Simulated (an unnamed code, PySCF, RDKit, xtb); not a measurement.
# CHCuSi: from the formula to a structure, part 2 of 2

Only the formula CHCuSi is given. Aim: find the structure of lowest free energy at 298.15 K, then its properties.

xtb, the unnamed code and PySCF; isolated molecules.

**13. Electronic excitations (TD-CAM-B3LYP/def2-SVPD)**

An in-house driver calls PySCF's response routines at TD-CAM-B3LYP/def2-SVPD; it has no typed input.

Standard output:

```text
coarse grid: 21504 points
cycle   1  E = -1967.9155174647  dE =  2.421e-01  |g| = 1.804e+00  |ddm| = 2.677e+00
cycle   2  E = -1967.0909793635  dE =  8.245e-01  |g| = 2.470e+00  |ddm| = 3.377e+00
cycle   3  E = -1968.3409296903  dE = -1.250e+00  |g| = 3.097e-01  |ddm| = 2.411e+00
cycle   4  E = -1968.3503315291  dE = -9.402e-03  |g| = 2.476e-01  |ddm| = 4.894e-01
cycle   5  E = -1968.3669457827  dE = -1.661e-02  |g| = 3.832e-02  |ddm| = 2.533e-01
cycle   6  E = -1968.3674174780  dE = -4.717e-04  |g| = 1.273e-02  |ddm| = 5.674e-02
cycle   7  E = -1968.3674831034  dE = -6.563e-05  |g| = 5.227e-03  |ddm| = 2.512e-02
cycle   8  E = -1968.3674971765  dE = -1.407e-05  |g| = 8.689e-04  |ddm| = 1.459e-02
cycle   9  E = -1968.3674978886  dE = -7.121e-07  |g| = 5.552e-04  |ddm| = 3.844e-03
final grid: 41544 points
cycle  10  E = -1968.3675061609  dE =  6.978e-08  |g| = 1.155e-03  |ddm| = 1.447e-03
cycle  11  E = -1968.3675054840  dE =  6.769e-07  |g| = 2.479e-03  |ddm| = 2.728e-03
cycle  12  E = -1968.3675063738  dE = -8.898e-07  |g| = 5.666e-05  |ddm| = 1.773e-03
cycle  13  E = -1968.3675063764  dE = -2.638e-09  |g| = 5.090e-05  |ddm| = 1.332e-04
cycle  14  E = -1968.3675063785  dE = -2.071e-09  |g| = 2.529e-05  |ddm| = 1.522e-04
cycle  15  E = -1968.3675063788  dE = -3.629e-10  |g| = 4.247e-06  |ddm| = 7.744e-05
converged SCF energy = -1968.3675063788

Static polarisability (au): isotropic 68.754, principal 55.813 64.682 85.767

Singlet excitations
state   eV       nm        f      main configurations
  1   2.4082    514.8   0.00846   H->L 0.79, H->L+1 0.15
  2   2.7791    446.1   0.00583   H->L+1 0.82, H->L 0.14
  3   3.3761    367.2   0.01615   H-1->L 0.42, H-2->L 0.38, H-7->L 0.08
  4   3.7483    330.8   0.01765   H-1->L 0.24, H-4->L 0.24, H-5->L 0.23
  5   3.9486    314.0   0.00000   H-3->L 0.95
  6   4.0645    305.0   0.00084   H-2->L+1 0.39, H-4->L 0.27, H->L+2 0.26
  7   4.2516    291.6   0.00606   H-5->L 0.48, H-4->L 0.18, H->L+2 0.12
  8   4.2618    290.9   0.00916   H-1->L+1 0.81

Triplet excitations (Tamm-Dancoff, eV): 2.0941 2.5394 2.8991
```

The roots found:

```csv
excited state,energy (eV),strength
1,2.408,0.0085
2,2.779,0.0058
3,3.376,0.0162
4,3.748,0.0176
5,3.949,0.0000
6,4.064,0.0008
7,4.252,0.0061
8,4.262,0.0092
```

**14. NMR shieldings (GIAO PBE0/pcSseg-1)**

An in-house driver calls PySCF's response routines at GIAO PBE0/pcSseg-1; it has no typed input.

Standard output:

```text
coarse grid: 21504 points
cycle   1  E = -1965.7210816292  dE =  2.078e+00  |g| = 4.915e+00  |ddm| = 2.579e+00
cycle   2  E = -1955.1642424896  dE =  1.056e+01  |g| = 9.647e+00  |ddm| = 6.914e+00
cycle   3  E = -1967.7221198107  dE = -1.256e+01  |g| = 1.786e+00  |ddm| = 6.195e+00
cycle   4  E = -1966.9750716067  dE =  7.470e-01  |g| = 1.704e+00  |ddm| = 2.611e+00
cycle   5  E = -1968.0189980138  dE = -1.044e+00  |g| = 2.655e-01  |ddm| = 2.085e+00
cycle   6  E = -1967.9869830903  dE =  3.201e-02  |g| = 4.101e-01  |ddm| = 6.355e-01
cycle   7  E = -1968.0389562454  dE = -5.197e-02  |g| = 3.484e-02  |ddm| = 3.749e-01
cycle   8  E = -1968.0390760627  dE = -1.198e-04  |g| = 6.092e-03  |ddm| = 1.526e-02
cycle   9  E = -1968.0390812830  dE = -5.220e-06  |g| = 1.050e-03  |ddm| = 4.386e-03
final grid: 41544 points
cycle  10  E = -1968.0391162197  dE =  7.374e-07  |g| = 2.230e-03  |ddm| = 2.382e-03
cycle  11  E = -1968.0391105035  dE =  5.716e-06  |g| = 5.631e-03  |ddm| = 5.201e-03
cycle  12  E = -1968.0391172512  dE = -6.748e-06  |g| = 3.346e-04  |ddm| = 3.847e-03
cycle  13  E = -1968.0391172743  dE = -2.304e-08  |g| = 2.038e-04  |ddm| = 3.828e-04
cycle  14  E = -1968.0391172802  dE = -5.963e-09  |g| = 2.535e-05  |ddm| = 1.171e-04
cycle  15  E = -1968.0391172805  dE = -2.328e-10  |g| = 6.896e-06  |ddm| = 3.815e-05
converged SCF energy = -1968.0391172805

GIAO shielding tensors (ppm)
atom      isotropic    diamagn.    paramagn.     s11        s22        s33       span
  0 C       35.535     258.875    -223.341    -99.195    -66.942    272.741    371.936
  1 Cu    1500.388    2408.161    -907.773    876.641   1605.425   2019.099   1142.458
  2 Si     326.093     880.572    -554.479     78.155    139.038    761.085    682.930
  3 H       28.572      30.215      -1.643     20.480     22.152     43.085     22.605
```

Isotropic shieldings (absolute, not shifts):

```csv
atoms,shielding (ppm)
C1,35.5
Cu2,1500.4
Si3,326.1
H4,28.57
```

**15. The cation at the same geometry (PBE0/def2-TZVPD)**

Contents of input.yaml:

```yaml
basis:
  gaussian:
    orbitals: def2-TZVPD
crystal:
  periodic: [false, false, false]
  atoms:
    - symbol: C
      position_ang: [0.633765, -0.341689, -0.005151]
    - symbol: Cu
      position_ang: [-0.879501, -1.487091, -0.052217]
    - symbol: Si
      position_ang: [-0.422311, 0.547717, 0.992388]
    - symbol: H
      position_ang: [1.527049, -0.635426, -0.569131]
hamiltonian:
  xc: {name: PBE0}
magnetization:
  spin_polarized: true
  initial_magnetization: 1
total_charge: 1
```

Launch:

```bash
dft run input.yaml --threads 1 --pin off --max-ram 2610MiB --events-out events.jsonl --progress --plain --runs-dir runs
```

Standard output:

```text
Warning: RAYON_NUM_THREADS=1 ignored (pool sized by the plan → 1); use --threads N
Functional definition: PBE0
  name "PBE0"
  parameter a = 0.25
  parameter kappa = 0.804
  parameter beta = 0.06672455060314922
  exchange = (1 - a)*pbe_x(kappa = kappa, mu = beta*pi^2/3) + a*exact_x
  correlation = pbe_c(beta = beta)
1069 factors; their error is unknown
mean field evaluation 1: about -53509.4886 eV, gradient 1.2e2 eV
mean field evaluation 2: about -52298.4909 eV, gradient 4.3e2 eV
mean field evaluation 4: about -53537.4933 eV, gradient 5.2e1 eV
mean field evaluation 8: about -53550.7880 eV, gradient 2.0e0 eV
mean field evaluation 16: about -53550.9362 eV, gradient 1.2e-2 eV
mean field evaluation 32: about -53549.6309 eV, gradient 1.9e-1 eV
mean field -53550.93622883 eV, -1967.9606082811 hartree, gradient 7.0e-5 eV, S^2 0.756111; 4 other end points of the search recorded, 0 dependent functions left out
reference -53550.93626069 eV, -1967.9606094519 hartree; 25, 24 occupied and 112, 113 virtual orbitals, 1069 factors
Total energy: -53550.93626069 eV, -1967.9606094519 hartree
```

Wall time 29 s (1 thread of Arm Neoverse V2, shared host); peak memory 0.47 GiB.

Difference from the parent: 7.99 eV.

**16. The anion at the same geometry (PBE0/def2-TZVPD)**

Contents of input.yaml:

```yaml
crystal:
  periodic: [false, false, false]
  atoms:
    - {symbol: C, position_ang: [0.633765, -0.341689, -0.005151]}
    - {symbol: Cu, position_ang: [-0.879501, -1.487091, -0.052217]}
    - {symbol: Si, position_ang: [-0.422311, 0.547717, 0.992388]}
    - {symbol: H, position_ang: [1.527049, -0.635426, -0.569131]}
basis:
  gaussian:
    orbitals: def2-TZVPD
hamiltonian:
  xc: {name: PBE0}
scf:
  lower_state_search: "off"
total_charge: -1
magnetization:
  spin_polarized: true
  initial_magnetization: 1
```

Launch:

```bash
dft run input.yaml --threads 1 --pin off --max-ram 2610MiB --events-out events.jsonl --progress --plain --runs-dir runs
```

Standard output, shortened:

```text
Warning: RAYON_NUM_THREADS=1 ignored (pool sized by the plan → 1); use --threads N
Functional definition: PBE0
  name "PBE0"
[...]
1069 factors; their error is unknown
[...]
mean field -53559.68320557 eV, -1968.2820537475 hartree, gradient 8.2e-6 eV, S^2 0.754116; 0 other end points of the search recorded, 0 dependent functions left out
reference -53559.68323364 eV, -1968.2820547791 hartree; 26, 25 occupied and 111, 112 virtual orbitals, 1069 factors
Total energy: -53559.68323364 eV, -1968.2820547791 hartree
Checks for a lower state left out: stability, starts, cluster_reference, orbital_swaps, neighbouring_geometries, increment
```

Run time: 7.2 s. Hardware: 1 thread of Arm Neoverse V2, shared host.

Parent less the species with the added electron: 0.76 eV.

**17. The triplet at the same geometry (PBE0/def2-TZVPD)**

input.yaml: that of step 16 with these lines changed.

```diff
@@ -10,9 +10,6 @@
     orbitals: def2-TZVPD
+magnetization:
+  spin_polarized: true
+  initial_magnetization: 2
 hamiltonian:
   xc: {name: PBE0}
-scf:
-  lower_state_search: "off"
-total_charge: -1
-magnetization:
-  spin_polarized: true
-  initial_magnetization: 1
```

Launch:

```bash
dft run input.yaml --threads 1 --pin off --max-ram 2610MiB --events-out events.jsonl --progress --plain --runs-dir runs
```

Standard output:

```text
Warning: RAYON_NUM_THREADS=1 ignored (pool sized by the plan → 1); use --threads N
Functional definition: PBE0
  name "PBE0"
  parameter a = 0.25
  parameter kappa = 0.804
  parameter beta = 0.06672455060314922
  exchange = (1 - a)*pbe_x(kappa = kappa, mu = beta*pi^2/3) + a*exact_x
  correlation = pbe_c(beta = beta)
1069 factors; their error is unknown
mean field evaluation 1: about -53540.9244 eV, gradient 5.7e1 eV
mean field evaluation 2: about -53405.6778 eV, gradient 2.2e2 eV
mean field evaluation 4: about -53550.9890 eV, gradient 4.0e1 eV
mean field evaluation 8: about -53555.5748 eV, gradient 1.0e0 eV
mean field evaluation 16: about -53555.9269 eV, gradient 3.8e0 eV
mean field evaluation 32: about -53555.5348 eV, gradient 1.1e0 eV
mean field evaluation 64: about -53556.6703 eV, gradient 6.0e-1 eV
mean field -53556.79535155 eV, -1968.1759270697 hartree, gradient 1.3e-5 eV, S^2 2.016129; 7 other end points of the search recorded, 0 dependent functions left out
reference -53556.79538204 eV, -1968.1759281901 hartree; 26, 24 occupied and 111, 113 virtual orbitals, 1069 factors
Total energy: -53556.79538204 eV, -1968.1759281901 hartree
```

Wall time 40 s (1 thread of Arm Neoverse V2, shared host); peak memory 0.4 GiB.

It lies 2.13 eV above the singlet.

**18. Stability of the closed-shell solution (PBE0/def2-SVP)**

Contents of input.py:

```python
from pyscf import gto, dft

mol = gto.M(
    atom='''
C      0.633765    -0.341689    -0.005151
Cu    -0.879501    -1.487091    -0.052217
Si    -0.422311     0.547717     0.992388
H      1.527049    -0.635426    -0.569131
''',
    basis='def2-svp',
    charge=0,
    max_memory=1860,
    verbose=3,
)

mf = dft.RKS(mol)
mf.xc = 'pbe0'
mf = mf.density_fit(auxbasis='def2-universal-jkfit')
mf.grids.level = 3
mf.max_cycle = 100
mf.kernel()
if not mf.converged:
    mf = mf.newton().run(mf.mo_coeff, mf.mo_occ)

e_final = mf.e_tot
print('Final energy', e_final)
mo_i, mo_e, stable_i, stable_e = mf.stability(internal=True, external=True, return_status=True)
print('stable: internal', stable_i, 'external', stable_e)
```

Launch:

```bash
OMP_NUM_THREADS=1 python input.py
```

Standard output:

```text
converged SCF energy = -1967.86605052025
Final energy -1967.8660505202508
<class 'pyscf.df.df_jk.DFRKS'> wavefunction is stable in the internal stability analysis
<class 'pyscf.df.df_jk.DFRKS'> wavefunction is stable in the real -> complex stability analysis
<class 'pyscf.df.df_jk.DFRKS'> wavefunction is stable in the RHF/RKS -> UHF/UKS stability analysis
stable: internal True external True
```

**19. What came out**

This closing draws on all 2 parts.

| quantity | value |
| --- | --- |
| lowest structure found | [CH]1[Si][Cu]1 ‡, singlet, Cs |
| funnel | 13 starts, 6 minima at GFN2-xTB, 8 screening runs, 3 relaxed, 1 ranked |
| harmonic wavenumbers, lowest and highest (r2SCAN-D4/def2-SVP) | 243 and 3196 cm⁻¹ |
| rotational constants, same geometry | 0.7041, 0.1521, 0.1251 cm⁻¹ |
| dipole moment (PBE0/def2-TZVPD) | 3.05 D |
| HOMO energy (PBE0/def2-TZVPD) | -6.10 eV |
| LUMO energy (PBE0/def2-TZVPD) | -2.22 eV |
| HOMO–LUMO gap (PBE0/def2-TZVPD) | 3.87 eV |
| lowest excitation (TD-CAM-B3LYP/def2-SVPD) | 2.41 eV (f = 0.008) |
| strongest of the states computed, same level | 3.75 eV (f = 0.018) |
| lowest triplet excitation, same level, Tamm-Dancoff | 2.09 eV |
| vertical ionisation energy | 7.99 eV |
| vertical electron affinity | 0.76 eV |
| vertical triplet less singlet | +2.13 eV |

In words: The search ends on `[CH]1[Si][Cu]1` ‡. Only this structure reached the final ranking, so no rival was compared at the last level. A large T1 diagnostic among the finalists warns that one reference determinant may not suffice. It concerns: the winner. Lowest found is not proven lowest: the search is finite, and each finalist counts with one conformer.

‡ marks the bonded skeleton alone, with all bonds drawn single: no Lewis structure was assigned that passes a check against the bond lengths.
